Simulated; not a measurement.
# SrLi2SnS4: a trial structure relaxed, part 3 of 3

Aim: relax SrLi2SnS4 from this start, TmBi2IO4 type (P4/mmm, No. 123), and see where it ends.

DFT PBE, scalar-relativistic, plane waves, PAW.

## 4. The relaxation (candidate A)

File input.yaml:

```yaml
crystal:
  lattice:
    - [4.7447572359, 0.0, 0.0]
    - [0.0, 4.7447572359, 0.0]
    - [0.0, 0.0, 7.7893435912]
  atoms:
    - { symbol: Li, position: [0.5, 0.5, 0.7320860149] }
    - { symbol: Li, position: [0.5, 0.5, 0.2679139851] }
    - { symbol: Sr, position: [0.0, 0.0, 0.0] }
    - { symbol: Sn, position: [0.0, 0.0, 0.5] }
    - { symbol: S, position: [0.5, 0.0, 0.7382615747] }
    - { symbol: S, position: [0.0, 0.5, 0.7382615747] }
    - { symbol: S, position: [0.5, 0.0, 0.2617384253] }
    - { symbol: S, position: [0.0, 0.5, 0.2617384253] }
basis:
  ecutwfc: 420
kpoints:
  mp_grid: { grid: [8, 8, 6] }
hamiltonian:
  xc: pbe
scf:
  occupations: { method: gaussian, width: 0.1 }
output:
  forces: true
  stress: true
  eigenvalues: true
relax:
  adjacent_minimum: "off"
  f_tol: 0.01
  max_steps: 80
  cell: { stress_tol: 0.05 }
```

The run is started by

```sh
$ dft run input.yaml --threads 1 --pin off --max-ram 2560MiB --backend cpu --events-out ev --progress --plain --runs-dir out
```

What it wrote:

```text
Warning: RAYON_NUM_THREADS=1 ignored (pool sized by the plan → 1); use --threads N
Engine: dft, aarch64-unknown-linux-gnu
Pseudopotentials: kind: paw
Pseudopotential: Li, paw, valence charge 3, recommended cutoff 420 eV (normal), Li.paw
Pseudopotential: Sr, paw, valence charge 10, recommended cutoff 420 eV (normal), Sr.paw
Pseudopotential: Sn, paw, valence charge 14, recommended cutoff 420 eV (normal), Sn.paw
Pseudopotential: S, paw, valence charge 6, recommended cutoff 420 eV (normal), S.paw
Functional definition: PBE
  parameter kappa = 0.804
  parameter beta = 0.06672455060314922
  exchange = pbe_x(kappa = kappa, mu = beta*pi^2/3)
  correlation = pbe_c(beta = beta)
Crystal: 8 atoms, lattice volume = 175.359 Å³
Basis set: ecut = 420 eV, 3395 PW (Γ), exchange–correlation on 64×64×108 points (8 copies of the dense FFT grid, shifted against one another)
Bands: 35, of which v1, the nominal top of the filled ones, is band 27 counted from 1 (26 counted from 0)
Symmetry: 16 space group operations
Space group: P4/mmm (ITA 123), of the structure as read, at distance tolerance 5.6e-5 Å
k-points: 60 of 384
Non-local potential: Li, projectors of the file, l = 0: 3, l = 1: 2, l = 2: 1
Non-local potential: Sr, projectors of the file, l = 0: 3, l = 1: 2, l = 2: 2
Non-local potential: Sn, projectors of the file, l = 0: 2, l = 1: 2, l = 2: 2, l = 3: 2
Non-local potential: S, projectors of the file, l = 0: 2, l = 1: 2, l = 2: 2
PAW form: soft (Blöchl's): semilocal exchange-correlation on the pseudo side does not see the compensation charge
PAW one-centre angular grid: Li, 110 points (default); XC on 64 Gauss nodes
PAW one-centre angular grid: Sr, 110 points (default); XC on 64 Gauss nodes
PAW one-centre angular grid: Sn, 590 points (default); XC on 64 Gauss nodes
PAW one-centre angular grid: S, 110 points (default); XC on 64 Gauss nodes
Initial density: superposition of atomic densities (neutral atoms: chi_scale 0, normalization atom), corrected by the library's trained network
Initial wavefunctions: pseudopotential atomic-orbital guess
Functional: x = pbe(κ = 0.804, μ = 0.2195149727645171), c = pbe(β = 0.06672455060314922)
SCF iter   1: F=—  HF=-13592.844504 eV  |F-HF|=—  |Δ(HF+E_count)|=         —  Δρ=1.42e-3  dr2=3.26e-3  ethr=1.77e-3  ⟨swp⟩=9.8  Hψ=11838  notcnv=0  defer=37
preconditioner: auto → LDOS  [metal: Δε(μ)=0.006 eV  Ē_g=10.261 eV  σ=0.100 eV  W_gap=0.03  n_scr=36 (ndim 8)  ℏωp=17.3 eV  f_vac=0.036  D(μ)=6.60/eV (n_scr^D=46)  β→1.0]
SCF iter   2: F=—  HF=-13592.847818 eV  |F-HF|=—  |Δ(HF+E_count)|=   3.31e-3  Δρ=6.21e-4  dr2=9.73e-4  ethr=6.05e-6  ⟨swp⟩=3.0  Hψ=4693  notcnv=0  defer=101
SCF iter   3: F=—  HF=-13592.847656 eV  |F-HF|=—  |Δ(HF+E_count)|=   1.61e-4  Δρ=2.34e-4  dr2=8.73e-5  ethr=1.80e-6  ⟨swp⟩=2.0  Hψ=3404  notcnv=0  defer=101
SCF iter   4: F=—  HF=-13592.847504 eV  |F-HF|=—  |Δ(HF+E_count)|=   1.52e-4  Δρ=7.43e-5  dr2=7.73e-6  ethr=1.62e-7  ⟨swp⟩=2.0  Hψ=3398  notcnv=0  defer=101
SCF iter   5: F=—  HF=-13592.847503 eV  |F-HF|=—  |Δ(HF+E_count)|=   9.46e-7  Δρ=2.48e-5  dr2=2.11e-6  ethr=1.43e-8  ⟨swp⟩=2.0  Hψ=3317  notcnv=0  defer=101
SCF iter   6: F=—  HF=-13592.847503 eV  |F-HF|=—  |Δ(HF+E_count)|=   5.33e-7  Δρ=1.02e-5  dr2=4.10e-7  ethr=3.90e-9  ⟨swp⟩=2.0  Hψ=3165  notcnv=0  defer=101
SCF iter   7: F=-13592.847502 eV  HF=-13592.847503 eV  |F-HF|=3.40e-8  |Δ(HF+E_count)|=   9.52e-8  Δρ=3.60e-6  dr2=3.96e-8  ethr=1.85e-10  ⟨swp⟩=11.8  Hψ=10598  notcnv=0
SCF 1 converged in 7 iterations: F = -13592.847502 eV  dr2 = 3.96e-8
relax step   1: F+E_penalty+E_count = -13592.84750247 eV  Δ(F+E_penalty+E_count) = +0.000e0 eV  max|allowed force component| = 4.137e-2 eV/Å  Δτ_max = 0.0000 Å  P = +0.061 GPa  Ω = 175.359 Å³  (7 SCF iters, dr2 threshold 1.00e-7 eV, accepted)
Crystal: 8 atoms, lattice volume = 174.457 Å³
Basis set: ecut = 420 eV, 3345 PW (Γ), exchange–correlation on 64×64×108 points (8 copies of the dense FFT grid, shifted against one another)
Initial density: handed on by an earlier stage of this run
Initial wavefunctions: those handed on with the density
iter 1 solved again at ethr=5.40e-6 eV; its pass at ethr=3.10e-3 eV (dr2=2.92e-3 eV) is discarded
SCF iter   1: F=—  HF=-13592.857513 eV  |F-HF|=—  |Δ(HF+E_count)|=         —  Δρ=1.27e-3  dr2=2.91e-3  ethr=5.40e-6  ⟨swp⟩=2.0  Hψ=13264  notcnv=0
preconditioner: auto → LDOS  [metal: Δε(μ)=0.013 eV  Ē_g=10.282 eV  σ=0.100 eV  W_gap=0.07  n_scr=36 (ndim 8)  ℏωp=17.3 eV  f_vac=0.036  D(μ)=6.23/eV (n_scr^D=46)  β→1.0]
SCF iter   2: F=—  HF=-13592.857318 eV  |F-HF|=—  |Δ(HF+E_count)|=   1.95e-4  Δρ=4.52e-4  dr2=6.36e-4  ethr=5.39e-6  ⟨swp⟩=2.0  Hψ=2913  notcnv=0
SCF iter   3: F=—  HF=-13592.856982 eV  |F-HF|=—  |Δ(HF+E_count)|=   3.36e-4  Δρ=2.24e-4  dr2=1.80e-4  ethr=1.18e-6  ⟨swp⟩=2.1  Hψ=3088  notcnv=0
SCF iter   4: F=—  HF=-13592.856925 eV  |F-HF|=—  |Δ(HF+E_count)|=   5.71e-5  Δρ=1.16e-4  dr2=4.08e-5  ethr=3.33e-7  ⟨swp⟩=2.0  Hψ=3544  notcnv=0
SCF iter   5: F=-13592.856916 eV  HF=-13592.856916 eV  |F-HF|=3.48e-8  |Δ(HF+E_count)|=   9.01e-6  Δρ=1.78e-5  dr2=6.06e-7  ethr=1.48e-9  ⟨swp⟩=7.0  Hψ=11341  notcnv=0
SCF 2 converged in 5 iterations: F = -13592.856916 eV  dr2 = 6.06e-7
relax step   2: F+E_penalty+E_count = -13592.85691626 eV  Δ(F+E_penalty+E_count) = -9.414e-3 eV  max|allowed force component| = 1.688e-2 eV/Å  Δτ_max = 0.0257 Å  P = -0.022 GPa  Ω = 174.457 Å³  energy of the carried Pulay correction = +4.941e-5 eV  (5 SCF iters, dr2 threshold 8.00e-7 eV, accepted)
Crystal: 8 atoms, lattice volume = 174.152 Å³
Basis set: ecut = 420 eV, 3337 PW (Γ), exchange–correlation on 64×64×108 points (8 copies of the dense FFT grid, shifted against one another)
iter 1 solved again at ethr=3.90e-6 eV; its pass at ethr=3.10e-3 eV (dr2=2.11e-3 eV) is discarded
SCF iter   1: F=—  HF=-13592.858105 eV  |F-HF|=—  |Δ(HF+E_count)|=         —  Δρ=5.98e-4  dr2=2.11e-3  ethr=3.90e-6  ⟨swp⟩=2.0  Hψ=10611  notcnv=0
preconditioner: auto → LDOS  [metal: Δε(μ)=0.028 eV  Ē_g=10.279 eV  σ=0.100 eV  W_gap=0.15  n_scr=36 (ndim 8)  ℏωp=17.3 eV  f_vac=0.034  D(μ)=6.24/eV (n_scr^D=46)  β→1.0]
SCF iter   2: F=—  HF=-13592.857895 eV  |F-HF|=—  |Δ(HF+E_count)|=   2.11e-4  Δρ=3.81e-4  dr2=5.50e-4  ethr=3.90e-6  ⟨swp⟩=2.0  Hψ=2826  notcnv=0
SCF iter   3: F=—  HF=-13592.857805 eV  |F-HF|=—  |Δ(HF+E_count)|=   8.96e-5  Δρ=1.15e-4  dr2=5.77e-5  ethr=1.02e-6  ⟨swp⟩=2.0  Hψ=3010  notcnv=0
SCF iter   4: F=—  HF=-13592.857463 eV  |F-HF|=—  |Δ(HF+E_count)|=   3.42e-4  Δρ=3.99e-5  dr2=5.96e-6  ethr=1.07e-7  ⟨swp⟩=2.0  Hψ=3718  notcnv=0
SCF iter   5: F=—  HF=-13592.857460 eV  |F-HF|=—  |Δ(HF+E_count)|=   2.88e-6  Δρ=1.35e-5  dr2=2.74e-7  ethr=1.10e-8  ⟨swp⟩=2.3  Hψ=3076  notcnv=0
SCF iter   6: F=-13592.857460 eV  HF=-13592.857460 eV  |F-HF|=3.20e-8  |Δ(HF+E_count)|=   2.64e-8  Δρ=3.28e-6  dr2=3.69e-8  ethr=8.66e-11  ⟨swp⟩=7.4  Hψ=9759  notcnv=0
SCF 3 converged in 6 iterations: F = -13592.857460 eV  dr2 = 3.69e-8
relax step   3: F+E_penalty+E_count = -13592.85746005 eV  Δ(F+E_penalty+E_count) = -5.438e-4 eV  max|allowed force component| = 9.531e-3 eV/Å  Δτ_max = 0.0169 Å  P = +0.006 GPa  Ω = 174.152 Å³  energy of the carried Pulay correction = +6.619e-5 eV  (6 SCF iters, dr2 threshold 4.68e-8 eV, accepted)
Initial wavefunctions: pseudopotential atomic-orbital guess (no wavefunctions were taken with the density)
iter 1 solved again at ethr=1.75e-6 eV; its pass at ethr=3.10e-3 eV (dr2=9.45e-4 eV) is discarded
SCF iter   1: F=—  HF=-13592.857721 eV  |F-HF|=—  |Δ(HF+E_count)|=         —  Δρ=1.79e-5  dr2=1.20e-7  ethr=1.75e-6  ⟨swp⟩=3.3  Hψ=17247  notcnv=0
eigensolver tolerance schedule: the retry pair's looser diagonalisation over-reported the residual by 7865.44 of it (diagonalisation noise at an unbounded share of the residual, at the tolerance the schedule requests for it); recorded, not acted on — ethr = c·dr2/N_el stays at c = 1.0e-1
preconditioner: auto → LDOS  [metal: Δε(μ)=0.027 eV  Ē_g=10.279 eV  σ=0.100 eV  W_gap=0.15  n_scr=36 (ndim 8)  ℏωp=17.3 eV  f_vac=0.034  D(μ)=6.25/eV (n_scr^D=46)  β→1.0]
SCF iter   2: F=—  HF=-13592.857399 eV  |F-HF|=—  |Δ(HF+E_count)|=   3.22e-4  Δρ=7.58e-6  dr2=6.20e-8  ethr=2.22e-10  ⟨swp⟩=3.9  Hψ=5736  notcnv=0
SCF iter   3: F=—  HF=-13592.857399 eV  |F-HF|=—  |Δ(HF+E_count)|=   2.98e-8  Δρ=2.73e-6  dr2=6.51e-9  ethr=1.15e-10  ⟨swp⟩=2.0  Hψ=3527  notcnv=0
SCF iter   4: F=—  HF=-13592.857399 eV  |F-HF|=—  |Δ(HF+E_count)|=   5.89e-8  Δρ=6.99e-7  dr2=1.18e-9  ethr=1.21e-11  ⟨swp⟩=2.0  Hψ=3692  notcnv=0
SCF iter   5: F=—  HF=-13592.857399 eV  |F-HF|=—  |Δ(HF+E_count)|=  7.28e-10  Δρ=4.51e-7  dr2=3.10e-10  ethr=2.19e-12  ⟨swp⟩=2.0  Hψ=3541  notcnv=0
SCF iter   6: F=-13592.857399 eV  HF=-13592.857399 eV  |F-HF|=2.18e-11  |Δ(HF+E_count)|=  6.37e-10  Δρ=1.21e-7  dr2=5.77e-11  ethr=1.00e-12  ⟨swp⟩=5.2  Hψ=9384  notcnv=0
SCF 4 converged in 6 iterations: F = -13592.857399 eV  dr2 = 5.77e-11
relax step   4: F+E_penalty+E_count = -13592.85739923 eV  Δ(F+E_penalty+E_count) = +6.083e-5 eV  max|allowed force component| = 9.489e-3 eV/Å  Δτ_max = 0.0000 Å  P = +0.006 GPa  Ω = 174.152 Å³  stress off target by 4.52e-2 GPa  SCF on the basis re-selected at this cell (its energy is not comparable with the rows above)  (6 SCF iters)
basis re-selected at this cell: Δ(F+E_penalty+E_count) = +6.083e-5 eV, ΔP = +0.000 GPa vs the last step (what re-selecting the basis moved, of the pressure what is left beyond the Pulay correction that the steps carried, after the strain that the cell walked since its last selection, with what the two solves' SCF thresholds leave and, on support functions, any second-order correction that the steps lacked; it is no measure of the basis error at this ecutwfc). This SCF's stress stands 4.52e-2 GPa from its target on what of the cell is left free (relax.cell.stress_tol is 5.00e-2 GPa) and its largest allowed force component is 9.49e-3 eV/Å (relax.f_tol is 1.00e-2 eV/Å): within both
SCF converged after 6 iterations
Free energy (F): -13592.857399 eV
Harris-Foulkes:  -13592.857399 eV  (|F-HF|=2.18e-11)
Internal energy: -13592.826133 eV  (E = F + TS)
E sigma→0 (E₀):  -13592.841766 eV
Entropy (-TS):   -0.031266 eV (-3.908 meV/atom)
Fermi energy:    5.456487 eV
--- Per-component energies (eV) ---
  E_band       = -404.952934
  E_kinetic    = 899.946357
  E_local      = -2592.736691  (includes V_loc(G=0)·N_el)
  E_nonlocal   = 217.313765
  E_hartree    = 1071.943228
  E_xc         = -966.309022
  E_vxc        = -635.766206  (∫ρ·V_xc dr)
  E_paw        = -9272.044758  (= ΣΔE_a)
  E_vpaw       = -437.596864  (= ΣTr[D̂ρ^β])
  E_aug_tail   = 0.000038  (compensation charges beyond the density's cutoff)
  E_ewald      = -2950.939049
  E_smearing   = -0.031266  (= −TS)
  E_closure    = -0.000000  (closes the sum)
  Σ components = -13592.857399   (vs F -13592.857399, Δ=0.00e0)
--- Forces (eV/Å), atoms counted from 1 ---
  atom   1  Li     0.00000000     0.00000000     0.00554452
  atom   2  Li     0.00000000     0.00000000    -0.00554452
  atom   3  Sr     0.00000000    -0.00000000     0.00000000
  atom   4  Sn    -0.00000000    -0.00000000     0.00000000
  atom   5  S      0.00000000     0.00000000    -0.00948909
  atom   6  S      0.00000000     0.00000000    -0.00948909
  atom   7  S      0.00000000     0.00000000     0.00948909
  atom   8  S      0.00000000     0.00000000     0.00948909
  max |Σ_I F_I| component: 5.55e-17 eV/Å
--- Stress (GPa, compression-positive) ---
       -0.013161       0.000000       0.000000
        0.000000      -0.013161       0.000000
        0.000000       0.000000       0.045171
  P = ⅓ Tr σ = 0.0063 GPa (0.063 kbar)
--- Band table (eV; the first three rows and the last of 60) ---
  k-point 0: bands = ["-39.2586", "-39.2580", "-28.8216", "-15.6107", "-15.6060", "-15.6040", "-15.6017", "-15.6017", "-10.9400", "-10.8401", "-10.8401", "-6.9563", "-6.2324", "-5.2867", "-5.0260", "-0.4990", "1.9135", "1.9135", "2.4415", "2.4415", "3.5886", "3.9575", "4.0269", "4.9181", "4.9181", "5.2677", "5.2677", "5.4842", "7.9026", "8.1615", "8.7514", "8.7514", "10.4613", "11.0987", "11.1349"]
  k-point 1: bands = ["-39.2586", "-39.2581", "-28.8216", "-15.6108", "-15.6060", "-15.6040", "-15.6017", "-15.6017", "-10.9408", "-10.8400", "-10.8400", "-6.9167", "-6.2815", "-5.2716", "-5.0433", "-0.4374", "1.8797", "1.8797", "2.4803", "2.4803", "3.4711", "3.6884", "4.4341", "4.9214", "4.9214", "5.2874", "5.2874", "5.3129", "7.6778", "8.4677", "8.6284", "8.6284", "10.4805", "11.2575", "11.3293"]
  k-point 2: bands = ["-39.2585", "-39.2581", "-28.8216", "-15.6110", "-15.6060", "-15.6040", "-15.6017", "-15.6017", "-10.9424", "-10.8400", "-10.8400", "-6.8117", "-6.4049", "-5.2315", "-5.0879", "-0.3044", "1.8228", "1.8228", "2.5470", "2.5470", "3.0186", "3.9727", "4.7447", "4.8965", "4.9246", "4.9246", "5.3338", "5.3338", "7.3112", "8.4023", "8.4023", "9.1515", "10.5220", "10.9674", "11.7397"]
  k-point 59: bands = ["-39.2584", "-39.2580", "-28.8190", "-15.6092", "-15.6060", "-15.6060", "-15.6059", "-15.5963", "-10.9148", "-10.9148", "-10.8777", "-6.0277", "-6.0277", "-5.6767", "-5.6767", "-1.4842", "1.0134", "2.0502", "2.1334", "2.8996", "2.8996", "4.3195", "4.3195", "4.9489", "5.6967", "5.7919", "5.8871", "5.9579", "8.6052", "9.2144", "9.3084", "9.4143", "9.4143", "11.9776", "12.0421"]
--- Relaxed structure (3 steps of the walk, 3 accepted, 1 SCFs on fresh bases) ---
  F+E_penalty+E_count = -13592.85739923 eV   max|allowed force component| = 9.489e-3 eV/Å   (the final SCF, on the basis selected at the relaxed cell)
  cell:  # Å, volume = 174.1519 Å³
    - [4.769340242386441, 0.0, 0.0]
    - [0.0, 4.769340242386441, 0.0]
    - [0.0, 0.0, 7.656171788883099]
  atoms:
    - { symbol: Li, position: [0.5, 0.5, 0.7314247474302419] }
    - { symbol: Li, position: [0.5, 0.5, 0.26857525256975817] }
    - { symbol: Sr, position: [-2.199191177670444e-34, -3.53533459189767e-35, 1.3919044137562253e-20] }
    - { symbol: Sn, position: [2.3625053026164105e-35, 5.197709862509679e-36, 0.5] }
    - { symbol: S, position: [0.5, 1.0311186104749897e-35, 0.7355167281564488] }
    - { symbol: S, position: [1.0940460797351164e-35, 0.5, 0.7355167281564488] }
    - { symbol: S, position: [0.5, 9.042726881868602e-36, 0.2644832718435513] }
    - { symbol: S, position: [2.8698889917689287e-35, 0.5, 0.2644832718435513] }
```

Wall time 94 s (1 thread of Arm Neoverse V2, shared host); peak memory 0.58 GiB.

The steps of the relaxation:

| step | E - E(step 1) (eV/cell) | largest force component (eV/Å) | pressure (GPa) | volume (Å³) |
| --- | --- | --- | --- | --- |
| 1 | 0.0000 | 0.0414 | 0.06 | 175.36 |
| 2 | -0.0094 | 0.0169 | -0.02 | 174.46 |
| 3 | -0.0100 | 0.0095 | 0.01 | 174.15 |
| 4 | -0.0099 | 0.0095 | 0.01 | 174.15 |

Step 1 is the start. Step 4 repeats the geometry before it on a plane-wave basis chosen anew for that cell, so its energy need not be comparable with the rows above.

|  | before | after | change |
| --- | --- | --- | --- |
| a (Å) | 4.745 | 4.769 | +0.5 % |
| b (Å) | 4.745 | 4.769 | +0.5 % |
| c (Å) | 7.789 | 7.656 | -1.7 % |
| volume (Å³/atom) | 21.92 | 21.77 | -0.7 % |
| shortest distance (Å) | 2.373 | 2.385 | +0.5 % |
| space group (0.01 Å) | P4/mmm | P4/mmm | same |

Forces and stress were held to the start's 16 operations: a distortion of lower symmetry was not tested.

## 5. What came out

This closing draws on all 3 parts.

Formation energies count from the elements, computed with the same settings in runs not shown here.

Rows marked E are candidates relaxed earlier by the same steps.

```
candidate                            start  space group at the end  atoms  volume (Å³/atom)  energy above the lowest (meV/atom)  gap on the mesh (eV)  formation energy (eV/atom)
       E1  YBi2ClO4 type (P4/mmm, No. 123)                  P4/mmm      8             21.77                                 0.0                  0.00                      -0.850
        A  TmBi2IO4 type (P4/mmm, No. 123)                  P4/mmm      8             21.77                                 0.0                  0.00                      -0.850
```

**Reading.** E1 and A end within 0.1 meV/atom of each other in the same space group, most likely the same structure. Other structures, not tried here, may lie lower. With -0.85 eV/atom the lowest lies under the elements, which doesn't yet make it stable against other compounds of them.
